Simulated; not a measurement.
# WBrCl3: a trial structure relaxed, part 3 of 3

The task: take a trial cell of WBrCl3 to zero force and stress.

DFT PBE, scalar-relativistic, plane waves, PAW.

**4. Full relaxation**

The end of the coarse run is made exact in the group found at a tolerance of 0.06 Å and reduced to its primitive cell.

input.yaml

```yaml
crystal:
  lattice:
    - [4.7743678557, 0.0, 0.0]
    - [0.0, 4.7743678557, 0.0]
    - [0.0, 0.0, 4.7743678557]
  atoms:
    - { symbol: W, position: [0.5, 0.5, 0.5] }
    - { symbol: Br, position: [0.0, 0.0, 0.0] }
    - { symbol: Cl, position: [0.5, 0.5, 0.0] }
    - { symbol: Cl, position: [0.5, 0.0, 0.5] }
    - { symbol: Cl, position: [0.0, 0.5, 0.5] }
basis:
  ecutwfc: 420
kpoints:
  mp_grid: { grid: [8, 8, 8] }
hamiltonian:
  xc: pbe
scf:
  occupations: { method: gaussian, width: 0.1 }
output:
  forces: true
  stress: true
  eigenvalues: true
relax:
  adjacent_minimum: "off"
  f_tol: 0.01
  max_steps: 80
  cell: { stress_tol: 0.05 }
```

Command:

```sh
$ dft run input.yaml --threads 1 --pin off --max-ram 2560MiB --backend cpu --events-out ev --progress --plain --runs-dir out
```

Log:

```text
Warning: RAYON_NUM_THREADS=1 ignored (pool sized by the plan → 1); use --threads N
Engine: dft, aarch64-unknown-linux-gnu
Pseudopotentials: kind: paw
Pseudopotential: W, paw, valence charge 14, recommended cutoff 420 eV (normal), W.paw
Pseudopotential: Br, paw, valence charge 7, recommended cutoff 420 eV (normal), Br.paw
Pseudopotential: Cl, paw, valence charge 7, recommended cutoff 420 eV (normal), Cl.paw
Functional definition: PBE
  parameter kappa = 0.804
  parameter beta = 0.06672455060314922
  exchange = pbe_x(kappa = kappa, mu = beta*pi^2/3)
  correlation = pbe_c(beta = beta)
Crystal: 5 atoms, lattice volume = 108.830 Å³
Basis set: ecut = 420 eV, 2103 PW (Γ), exchange–correlation on 64×64×64 points (8 copies of the dense FFT grid, shifted against one another)
Bands: 26, of which v1, the nominal top of the filled ones, is band 21 counted from 1 (20 counted from 0)
Symmetry: 48 space group operations
Space group: Pm-3m (ITA 221), of the structure as read, at distance tolerance 4.8e-5 Å
k-points: 35 of 512
Non-local potential: W, projectors of the file, l = 0: 3, l = 1: 2, l = 2: 2, l = 3: 1
Non-local potential: Br, projectors of the file, l = 0: 2, l = 1: 2, l = 2: 2
Non-local potential: Cl, projectors of the file, l = 0: 2, l = 1: 2, l = 2: 2
PAW form: soft (Blöchl's): semilocal exchange-correlation on the pseudo side does not see the compensation charge
PAW one-centre angular grid: W, 590 points (default); XC on 64 Gauss nodes
PAW one-centre angular grid: Br, 110 points (default); XC on 64 Gauss nodes
PAW one-centre angular grid: Cl, 110 points (default); XC on 64 Gauss nodes
Initial density: superposition of atomic densities (neutral atoms: chi_scale 0, normalization atom), corrected by the library's trained network
Initial wavefunctions: pseudopotential atomic-orbital guess
Functional: x = pbe(κ = 0.804, μ = 0.2195149727645171), c = pbe(β = 0.06672455060314922)
SCF iter   1: F=—  HF=-16406.887722 eV  |F-HF|=—  |Δ(HF+E_count)|=         —  Δρ=6.89e-3  dr2=1.87e-1  ethr=1.77e-3  ⟨swp⟩=6.6  Hψ=4544  notcnv=0
preconditioner: auto → Kerker (q_TF=auto, 2.328 Å⁻¹)  [metal: Δε(μ)=0.081 eV  Ē_g=8.873 eV  σ=0.100 eV  W_gap=0.37  n_scr=26 (ndim 8)  ℏωp=20.8 eV  f_vac=0.006  D(μ)=1.36/eV (n_scr^D=6)]
SCF iter   2: F=—  HF=-16406.867072 eV  |F-HF|=—  |Δ(HF+E_count)|=   2.06e-2  Δρ=3.87e-3  dr2=5.77e-2  ethr=4.45e-4  ⟨swp⟩=1.5  Hψ=1213  notcnv=0
SCF iter   3: F=—  HF=-16406.857595 eV  |F-HF|=—  |Δ(HF+E_count)|=   9.48e-3  Δρ=1.68e-3  dr2=5.69e-3  ethr=1.37e-4  ⟨swp⟩=2.0  Hψ=1255  notcnv=0
SCF iter   4: F=—  HF=-16406.857452 eV  |F-HF|=—  |Δ(HF+E_count)|=   1.43e-4  Δρ=7.42e-4  dr2=2.45e-3  ethr=1.35e-5  ⟨swp⟩=1.7  Hψ=1103  notcnv=0
SCF iter   5: F=—  HF=-16406.857372 eV  |F-HF|=—  |Δ(HF+E_count)|=   8.05e-5  Δρ=4.76e-4  dr2=1.00e-3  ethr=5.84e-6  ⟨swp⟩=1.1  Hψ=896  notcnv=0
SCF iter   6: F=—  HF=-16406.857320 eV  |F-HF|=—  |Δ(HF+E_count)|=   5.17e-5  Δρ=2.17e-4  dr2=2.01e-4  ethr=2.39e-6  ⟨swp⟩=1.1  Hψ=903  notcnv=0
SCF iter   7: F=—  HF=-16406.857307 eV  |F-HF|=—  |Δ(HF+E_count)|=   1.30e-5  Δρ=3.61e-5  dr2=5.03e-6  ethr=4.78e-7  ⟨swp⟩=1.4  Hψ=987  notcnv=0
SCF iter   8: F=—  HF=-16406.857643 eV  |F-HF|=—  |Δ(HF+E_count)|=   3.36e-4  Δρ=9.77e-6  dr2=1.22e-7  ethr=1.20e-8  ⟨swp⟩=2.2  Hψ=1574  notcnv=0
SCF iter   9: F=-16406.857643 eV  HF=-16406.857643 eV  |F-HF|=5.06e-8  |Δ(HF+E_count)|=   2.89e-8  Δρ=5.42e-6  dr2=6.20e-8  ethr=2.38e-10  ⟨swp⟩=7.5  Hψ=4099  notcnv=0
SCF 1 converged in 9 iterations: F = -16406.857643 eV  dr2 = 6.20e-8
relax step   1: F+E_penalty+E_count = -16406.85764324 eV  Δ(F+E_penalty+E_count) = +0.000e0 eV  max|allowed force component| = 2.130e-29 eV/Å  Δτ_max = 0.0000 Å  P = -0.160 GPa  Ω = 108.830 Å³  (9 SCF iters, dr2 threshold 1.00e-7 eV, accepted)
Crystal: 5 atoms, lattice volume = 108.612 Å³
Initial density: handed on by an earlier stage of this run
Initial wavefunctions: those handed on with the density
iter 1 solved again at ethr=2.34e-7 eV; its pass at ethr=3.10e-3 eV (dr2=9.84e-5 eV) is discarded
SCF iter   1: F=—  HF=-16406.857462 eV  |F-HF|=—  |Δ(HF+E_count)|=         —  Δρ=1.65e-4  dr2=8.68e-5  ethr=2.34e-7  ⟨swp⟩=2.0  Hψ=4408  notcnv=0
preconditioner: auto → Kerker (q_TF=auto, 2.329 Å⁻¹)  [metal: Δε(μ)=0.043 eV  Ē_g=8.873 eV  σ=0.100 eV  W_gap=0.24  n_scr=26 (ndim 8)  ℏωp=20.8 eV  f_vac=0.006  D(μ)=3.12/eV (n_scr^D=18)]
SCF iter   2: F=—  HF=-16406.857785 eV  |F-HF|=—  |Δ(HF+E_count)|=   3.23e-4  Δρ=8.92e-5  dr2=2.52e-5  ethr=2.07e-7  ⟨swp⟩=1.0  Hψ=910  notcnv=0
SCF iter   3: F=—  HF=-16406.857779 eV  |F-HF|=—  |Δ(HF+E_count)|=   5.99e-6  Δρ=1.59e-5  dr2=3.50e-7  ethr=6.00e-8  ⟨swp⟩=1.8  Hψ=1056  notcnv=0
iter 4 did not close the SCF: its close was put off for the readings that it lacked (scf_convergence_deferred on its scf_iter line)
SCF iter   4: F=-16406.857779 eV  HF=-16406.857779 eV  |F-HF|=1.42e-8  |Δ(HF+E_count)|=   6.57e-8  Δρ=4.57e-6  dr2=3.61e-8  ethr=8.34e-10  ⟨swp⟩=2.2  Hψ=1467  notcnv=0
iter 5 did not close the SCF: its close was put off for the readings that it lacked (scf_convergence_deferred on its scf_iter line)
SCF iter   5: F=-16406.857779 eV  HF=-16406.857779 eV  |F-HF|=3.14e-9  |Δ(HF+E_count)|=   2.52e-8  Δρ=1.78e-6  dr2=3.73e-9  ethr=8.59e-11  ⟨swp⟩=2.0  Hψ=1413  notcnv=0
SCF iter   6: F=-16406.857779 eV  HF=-16406.857779 eV  |F-HF|=2.51e-10  |Δ(HF+E_count)|=   4.67e-9  Δρ=3.51e-7  dr2=1.86e-10  ethr=8.89e-12  ⟨swp⟩=2.4  Hψ=2880  notcnv=0
SCF 2 converged in 6 iterations: F = -16406.857779 eV  dr2 = 1.86e-10
relax step   2: F+E_penalty+E_count = -16406.85777904 eV  Δ(F+E_penalty+E_count) = -1.358e-4 eV  max|allowed force component| = 4.052e-29 eV/Å  Δτ_max = 0.0000 Å  P = -0.011 GPa  Ω = 108.612 Å³  energy of the carried Pulay correction = +1.982e-5 eV  (6 SCF iters, dr2 threshold 6.38e-8 eV, accepted)
Initial wavefunctions: pseudopotential atomic-orbital guess (no wavefunctions were taken with the density)
iter 1 solved again at ethr=3.21e-7 eV; its pass at ethr=3.10e-3 eV (dr2=1.35e-4 eV) is discarded
SCF iter   1: F=—  HF=-16406.857434 eV  |F-HF|=—  |Δ(HF+E_count)|=         —  Δρ=7.76e-6  dr2=3.26e-8  ethr=3.21e-7  ⟨swp⟩=3.9  Hψ=7117  notcnv=0
eigensolver tolerance schedule: the retry pair's looser diagonalisation over-reported the residual by 4142.58 of it (diagonalisation noise at 0.75 of the residual, at the tolerance the schedule requests for it); recorded, not acted on — ethr = c·dr2/N_el stays at c = 1.0e-1
preconditioner: auto → Kerker (q_TF=auto, 2.329 Å⁻¹)  [metal: Δε(μ)=0.044 eV  Ē_g=8.875 eV  σ=0.100 eV  W_gap=0.25  n_scr=26 (ndim 8)  ℏωp=20.8 eV  f_vac=0.006  D(μ)=3.09/eV (n_scr^D=18)]
SCF iter   2: F=—  HF=-16406.857758 eV  |F-HF|=—  |Δ(HF+E_count)|=   3.24e-4  Δρ=3.51e-6  dr2=5.69e-9  ethr=7.75e-11  ⟨swp⟩=4.1  Hψ=2495  notcnv=0
SCF iter   3: F=—  HF=-16406.857758 eV  |F-HF|=—  |Δ(HF+E_count)|=   2.18e-9  Δρ=2.47e-6  dr2=2.85e-9  ethr=1.35e-11  ⟨swp⟩=1.6  Hψ=981  notcnv=0
iter 4 did not close the SCF: its close was put off for the readings that it lacked (scf_convergence_deferred on its scf_iter line)
SCF iter   4: F=-16406.857758 eV  HF=-16406.857758 eV  |F-HF|=2.18e-11  |Δ(HF+E_count)|=   2.15e-9  Δρ=1.86e-7  dr2=3.39e-11  ethr=6.78e-12  ⟨swp⟩=2.1  Hψ=1398  notcnv=0
iter 5 did not close the SCF: its close was put off for the readings that it lacked (scf_convergence_deferred on its scf_iter line)
SCF iter   5: F=-16406.857758 eV  HF=-16406.857758 eV  |F-HF|=7.28e-12  |Δ(HF+E_count)|=  2.91e-11  Δρ=8.45e-8  dr2=4.55e-12  ethr=1.00e-12  ⟨swp⟩=1.0  Hψ=910  notcnv=0
iter 6 did not close the SCF: its close was put off for the readings that it lacked (scf_convergence_deferred on its scf_iter line)
SCF iter   6: F=-16406.857758 eV  HF=-16406.857758 eV  |F-HF|=3.64e-12  |Δ(HF+E_count)|=  7.28e-12  Δρ=2.09e-8  dr2=6.13e-13  ethr=1.00e-12  ⟨swp⟩=1.1  Hψ=913  notcnv=0
iter 7 did not close the SCF: its close was put off for the readings that it lacked (scf_convergence_deferred on its scf_iter line)
SCF iter   7: F=-16406.857758 eV  HF=-16406.857758 eV  |F-HF|=0.00e0  |Δ(HF+E_count)|=  3.64e-12  Δρ=3.49e-8  dr2=7.54e-13  ethr=1.00e-12  ⟨swp⟩=1.1  Hψ=912  notcnv=0
SCF iter   8: F=-16406.857758 eV  HF=-16406.857758 eV  |F-HF|=0.00e0  |Δ(HF+E_count)|=    0.00e0  Δρ=2.03e-8  dr2=2.34e-13  ethr=1.00e-12  ⟨swp⟩=2.1  Hψ=2443  notcnv=0
SCF 3 converged in 8 iterations: F = -16406.857758 eV  dr2 = 2.34e-13
relax step   3: F+E_penalty+E_count = -16406.85775780 eV  Δ(F+E_penalty+E_count) = +2.124e-5 eV  max|allowed force component| = 1.739e-28 eV/Å  Δτ_max = 0.0000 Å  P = -0.011 GPa  Ω = 108.612 Å³  stress off target by 1.06e-2 GPa  SCF on the basis re-selected at this cell (its energy is not comparable with the rows above)  (8 SCF iters)
basis re-selected at this cell: Δ(F+E_penalty+E_count) = +2.124e-5 eV, ΔP = +0.000 GPa vs the last step (what re-selecting the basis moved, of the pressure what is left beyond the Pulay correction that the steps carried, after the strain that the cell walked since its last selection, with what the two solves' SCF thresholds leave and, on support functions, any second-order correction that the steps lacked; it is no measure of the basis error at this ecutwfc). This SCF's stress stands 1.06e-2 GPa from its target on what of the cell is left free (relax.cell.stress_tol is 5.00e-2 GPa) and its largest allowed force component is 1.74e-28 eV/Å (relax.f_tol is 1.00e-2 eV/Å): within both
SCF converged after 8 iterations
Free energy (F): -16406.857758 eV
Harris-Foulkes:  -16406.857758 eV  (|F-HF|=0.00e0)
Internal energy: -16406.842294 eV  (E = F + TS)
E sigma→0 (E₀):  -16406.850026 eV
Entropy (-TS):   -0.015464 eV (-3.093 meV/atom)
Fermi energy:    7.100018 eV
--- Per-component energies (eV) ---
  E_band       = -311.801809
  E_kinetic    = 1064.901726
  E_local      = -2248.310889  (includes V_loc(G=0)·N_el)
  E_nonlocal   = 157.640048
  E_hartree    = 772.653128
  E_xc         = -848.597918
  E_vxc        = -703.174499  (∫ρ·V_xc dr)
  E_paw        = -12787.581962  (= ΣΔE_a)
  E_vpaw       = -128.164651  (= ΣTr[D̂ρ^β])
  E_aug_tail   = 0.000210  (compensation charges beyond the density's cutoff)
  E_ewald      = -2517.546638
  E_smearing   = -0.015464  (= −TS)
  E_closure    = 0.000000  (closes the sum)
  Σ components = -16406.857758   (vs F -16406.857758, Δ=0.00e0)
--- Forces (eV/Å), atoms counted from 1 ---
  atom   1  W     -0.00000000     0.00000000     0.00000000
  atom   2  Br     0.00000000     0.00000000    -0.00000000
  atom   3  Cl     0.00000000     0.00000000     0.00000000
  atom   4  Cl     0.00000000    -0.00000000     0.00000000
  atom   5  Cl     0.00000000     0.00000000    -0.00000000
  max |Σ_I F_I| component: 1.82e-28 eV/Å
--- Stress (GPa, compression-positive) ---
       -0.010626      -0.000000       0.000000
       -0.000000      -0.010626      -0.000000
        0.000000      -0.000000      -0.010626
  P = ⅓ Tr σ = -0.0106 GPa (-0.106 kbar)
--- Band table (eV; the first three rows and the last of 35) ---
  k-point 0: bands = ["-68.3088", "-32.5461", "-32.5461", "-32.5461", "-10.2453", "-9.3181", "-9.3181", "-5.5683", "1.0764", "1.0764", "1.0764", "3.4491", "3.4491", "3.4491", "3.5203", "3.5203", "3.5203", "5.4474", "5.4474", "5.4474", "7.0845", "7.0845", "7.0845", "7.1623", "7.1623", "9.6686"]
  k-point 1: bands = ["-68.3088", "-32.5471", "-32.5461", "-32.5461", "-10.1997", "-9.3167", "-9.3047", "-5.5814", "0.8479", "1.1091", "1.1091", "3.2001", "3.2222", "3.2222", "3.4873", "3.4993", "3.4993", "5.4528", "5.8003", "5.8003", "6.8983", "7.0271", "7.0271", "7.1637", "7.6210", "10.0487"]
  k-point 2: bands = ["-68.3088", "-32.5494", "-32.5460", "-32.5460", "-10.0878", "-9.3134", "-9.2696", "-5.6113", "0.2418", "1.2042", "1.2042", "2.7452", "2.7452", "2.9587", "3.4098", "3.5376", "3.5376", "5.4659", "6.4766", "6.4766", "6.5241", "6.9184", "6.9184", "7.1669", "8.1346", "11.3850"]
  k-point 34: bands = ["-68.3087", "-32.5525", "-32.5525", "-32.5525", "-9.1497", "-9.1497", "-9.1497", "-5.6381", "-1.5631", "-0.1487", "-0.1487", "0.8374", "0.8374", "0.8374", "4.4237", "4.4237", "4.4237", "6.6889", "6.6889", "6.6889", "8.6155", "8.6155", "8.6155", "12.7537", "12.7537", "12.7537"]
--- Relaxed structure (2 steps of the walk, 2 accepted, 1 SCFs on fresh bases) ---
  F+E_penalty+E_count = -16406.85775780 eV   max|allowed force component| = 1.739e-28 eV/Å   (the final SCF, on the basis selected at the relaxed cell)
  cell:  # Å, volume = 108.6124 Å³
    - [4.771187431664348, -2.407412430484045e-35, -1.6049416203226965e-35]
    - [1.6049416203226965e-35, 4.771187431664348, -8.024708101613482e-36]
    - [-1.6049416203226965e-35, -8.024708101613482e-36, 4.771187431664348]
  atoms:
    - { symbol: W, position: [0.49999999999999994, 0.49999999999999994, 0.49999999999999994] }
    - { symbol: Br, position: [-1.470690948232834e-37, 2.757545527936564e-38, -2.6262338361300605e-38] }
    - { symbol: Cl, position: [0.49999999999999994, 0.49999999999999994, 1.9696753770975464e-38] }
    - { symbol: Cl, position: [0.49999999999999994, 1.3131169180649196e-39, 0.49999999999999994] }
    - { symbol: Cl, position: [1.1555428878972261e-37, 0.49999999999999994, 0.49999999999999994] }
```

Run time: 18 s. Hardware: 1 thread of Arm Neoverse V2, shared host; peak memory 0.4 GiB.

The steps of the relaxation:

| step | energy from step 1 (eV/cell) | largest force component (eV/Å) | pressure (GPa) | volume (Å³) |
| --- | --- | --- | --- | --- |
| 1 | 0.0000 | 0.0000 | -0.16 | 108.83 |
| 2 | -0.0001 | 0.0000 | -0.01 | 108.61 |
| 3 | -0.0001 | 0.0000 | -0.01 | 108.61 |

Step 1 is the start. Step 3 repeats the geometry before it on a plane-wave basis chosen anew for that cell, so its energy need not be comparable with the rows above.

|  | before | after | change |
| --- | --- | --- | --- |
| a (Å) | 4.774 | 4.771 | -0.1 % |
| b (Å) | 4.774 | 4.771 | -0.1 % |
| c (Å) | 4.774 | 4.771 | -0.1 % |
| volume (Å³/atom) | 21.77 | 21.72 | -0.2 % |
| shortest distance (Å) | 2.387 | 2.386 | -0.1 % |
| space group (0.01 Å) | Pm-3m | Pm-3m | same |

Forces and stress were held to the start's 48 operations: a distortion of lower symmetry was not tested.

**5. Variant: occupations.method tetrahedron_uncorrected, width left out**

input.yaml

```yaml
crystal:
  lattice:
    - [4.7711874317, 0.0, 0.0]
    - [0.0, 4.7711874317, 0.0]
    - [0.0, 0.0, 4.7711874317]
  atoms:
    - { symbol: W, position: [0.5, 0.5, 0.5] }
    - { symbol: Br, position: [0.0, 0.0, 0.0] }
    - { symbol: Cl, position: [0.5, 0.5, 0.0] }
    - { symbol: Cl, position: [0.5, 0.0, 0.5] }
    - { symbol: Cl, position: [0.0, 0.5, 0.5] }
basis:
  ecutwfc: 420
kpoints:
  mp_grid: { grid: [8, 8, 8] }
hamiltonian:
  xc: pbe
scf:
  occupations: { method: tetrahedron_uncorrected }
output:
  forces: true
  eigenvalues: true
  stress: true
```

Command:

```sh
$ dft run input.yaml --threads 1 --pin off --max-ram 2560MiB --backend cpu --events-out ev --progress --plain --runs-dir out
```

Log (excerpt; [...] marks lines left out):

```text
Warning: RAYON_NUM_THREADS=1 ignored (pool sized by the plan → 1); use --threads N
[...]
[... 5 set-up lines as earlier in the session ...]
[...]
Crystal: 5 atoms, lattice volume = 108.612 Å³
[...]
  atom   2  Br     0.00000000     0.00000000     0.00000000
  atom   3  Cl     0.00000000    -0.00000000     0.00000000
  atom   4  Cl    -0.00000000    -0.00000000     0.00000000
  atom   5  Cl     0.00000000     0.00000000     0.00000000
[...]
--- Stress (GPa, compression-positive) ---
        0.199224      -0.000000       0.000000
        0.000000       0.199224       0.000000
        0.000000       0.000000       0.199224
  P = ⅓ Tr σ = 0.1992 GPa (1.992 kbar)
--- Band table (eV; the first three rows and the last of 35) ---
[... band rows left out ...]
[...]
```

Wall time 5.3 s (1 thread of Arm Neoverse V2, shared host); peak memory 0.38 GiB.

| run | ending | energy change | pressure (GPa) | gap (eV) | force (eV/Å) | cycles | time |
| --- | --- | --- | --- | --- | --- | --- | --- |
| step 4 | converged | 0 | 0.0 | 0.00 | 0.00 | - | 18 s |
| variant | converged | +12.4 meV/atom (σ→0) | 0.2 | 0.00 | 0.00 | 8 | 5.3 s |

Changing the smearing moves the energy by +12.4 meV/atom (σ→0 values).

**6. Outcome**

The summary covers parts 1 to 3. Changes of volume or cell count from the first structure of part 1.

```
                                                              quantity                                                                      value
                                symmetry at the end (tolerance 0.05 Å)                                                space group Pm-3m (No. 221)
                                                     conventional cell  a = 4.771 Å, b = 4.771 Å, c = 4.771 Å, α = 90.00°, β = 90.00°, γ = 90.00°
                                                                volume                                                              21.72 Å³/atom
energy over the elements (uncorrected; H, N, O, F and Cl as molecules)                                                              -0.10 eV/atom
                                                       gap on the mesh                                                               none (metal)
```

**Reading.** The symmetry goes from space group P4mm (No. 99) to space group Pm-3m (No. 221), and the volume per atom shrinks by 3.8 % from the first guess. A negative formation energy is needed for stability but isn't enough; other structures and compounds were not set against it here. No finished test with a distortion of lower symmetry is shown, so the end may be a saddle point. The runs treat W without spin-orbit coupling. Other magnetic orders were not searched.
